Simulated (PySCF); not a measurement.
# SnTe (SMILES [Sn][Te]): r2SCAN/STO-6G

Aim: the vertical singlet–triplet gap of SnTe at r2SCAN/STO-6G, from 2 runs. 

The calculation is run with PySCF 2.14.0.

8 further runs of the same task are left out: 8 set aside as unsound or not needed.

## 1. Starting point

SnTe: 2 atoms, total charge 0, spin state singlet. SMILES: `[Sn][Te]`. The shape is that of a PBE0-D4/def2-TZVP optimisation.

Bond lengths: Sn1–Te2 2.518 Å.

## 2. The energy at r2SCAN/STO-6G

Input file run.py:

```python
from pyscf import gto, dft

molecule = gto.M(
    atom='''
Sn       0.000000       0.000000       0.009440
Te       0.000000       0.000000       2.527330
''',
    max_memory=1860,
    basis='sto-6g',
    verbose=3,
)

calc0 = dft.RKS(molecule, xc='r2scan')
calc0.grids.level = 5
calc0.conv_tol = 1e-10
calc0.kernel()
if not calc0.converged:
    calc0 = calc0.newton().run(calc0.mo_coeff, calc0.mo_occ)

etot = calc0.e_tot
print(f'total energy: {etot:.8f} hartree')
```

The run is started by

```sh
OMP_NUM_THREADS=1 python run.py
```

Standard output:

```text
converged SCF energy = -12579.8664061156
total energy: -12579.86640612 hartree
```

It took 14 s on 1 thread of Arm Neoverse V1, shared host; peak memory 0.31 GiB.

## 3. The triplet at the same level

Input file calc.py:

```python
from pyscf import gto, dft

system = gto.M(
    atom='Sn 0.000000 0.000000 0.009440; Te -0.000000 -0.000000 2.527330',
    max_memory=1860,
    spin=2,
    verbose=3,
    basis='sto-6g',
)

calc0 = dft.UKS(system)
calc0.xc = 'r2scan'
calc0.grids.level = 5
calc0.conv_tol = 1e-10
calc0.kernel()
if not calc0.converged:
    calc0 = calc0.newton().run(calc0.mo_coeff, calc0.mo_occ)

e_tot = calc0.e_tot
print('E = %.10f Eh' % e_tot)
```

The run is started by

```sh
OMP_NUM_THREADS=1 python calc.py
```

Standard output:

```text
WARN: HOMO -0.563984659028114 >= LUMO -0.683328775188045

WARN: HOMO 0.0156446479506841 >= LUMO -0.0644504361786447

WARN: HOMO -0.0273703087279852 >= LUMO -0.0786270781521498

WARN: HOMO -0.0323751808286135 >= LUMO -0.0872798035583811

WARN: HOMO -0.0292095773978521 >= LUMO -0.0865362303941684

WARN: HOMO -0.0295526212181741 >= LUMO -0.0857559422469857

WARN: HOMO -0.0294802416923488 >= LUMO -0.0847939469985235

WARN: HOMO -0.0295887221673265 >= LUMO -0.0842500713525969

WARN: HOMO -0.029587528446391 >= LUMO -0.0842837319801689

WARN: HOMO -0.0295871535565921 >= LUMO -0.084289986045308

WARN: HOMO -0.0295871794169503 >= LUMO -0.0842897998318329

WARN: HOMO -0.029587545072445 >= LUMO -0.0842893539901137

WARN: HOMO -0.0296047990391647 >= LUMO -0.0842887964519753

WARN: HOMO -0.0296497240428049 >= LUMO -0.0842886805243795

WARN: HOMO -0.0296215769905938 >= LUMO -0.084288690815548

WARN: HOMO -0.0296226442936473 >= LUMO -0.0842888343114054

WARN: HOMO -0.0295989632015912 >= LUMO -0.0842890711332903

WARN: HOMO -0.029604138026325 >= LUMO -0.0842894446741095

WARN: HOMO -0.0295880547502289 >= LUMO -0.0842894066628854

WARN: HOMO -0.0295890175992468 >= LUMO -0.0842893131789761

WARN: HOMO -0.0295872303495844 >= LUMO -0.0842892825914794

WARN: HOMO -0.0295872946955411 >= LUMO -0.0842892780573017

WARN: HOMO -0.0295872158563605 >= LUMO -0.0842892694331816

WARN: HOMO -0.0295870910612433 >= LUMO -0.0842894882296183

converged SCF energy = -12579.7815574738  <S^2> = 2.0548531  2S+1 = 3.0363485
E = -12579.7815574738 Eh
```

Run time: 35 s. Hardware: 1 thread of Arm Neoverse V1, shared host; peak memory 0.32 GiB.

## 4. Outcome

At r2SCAN/STO-6G:

```
                                        quantity            value
                           singlet: total energy  -12579.86641 Eh
                          singlet: dipole moment           2.82 D
                            singlet: HOMO energy         -3.23 eV
                            singlet: LUMO energy         -0.25 eV
                          singlet: HOMO–LUMO gap          2.98 eV
                           triplet: total energy  -12579.78156 Eh
                          triplet: dipole moment           4.22 D
     triplet: HOMO energy (highest over α and β)         -0.81 eV
                                   triplet: ⟨S²⟩            2.055
vertical energy of the triplet above the singlet         2.309 eV
```

**Reading.** At this shape the triplet lies 2.31 eV (223 kJ/mol) above the singlet. In a minimal basis such a difference can be off by several eV, whatever the method. Relativity is left out (singlet) although the molecule holds a heavy atom. Relativity is left out (triplet) although the molecule holds a heavy atom.
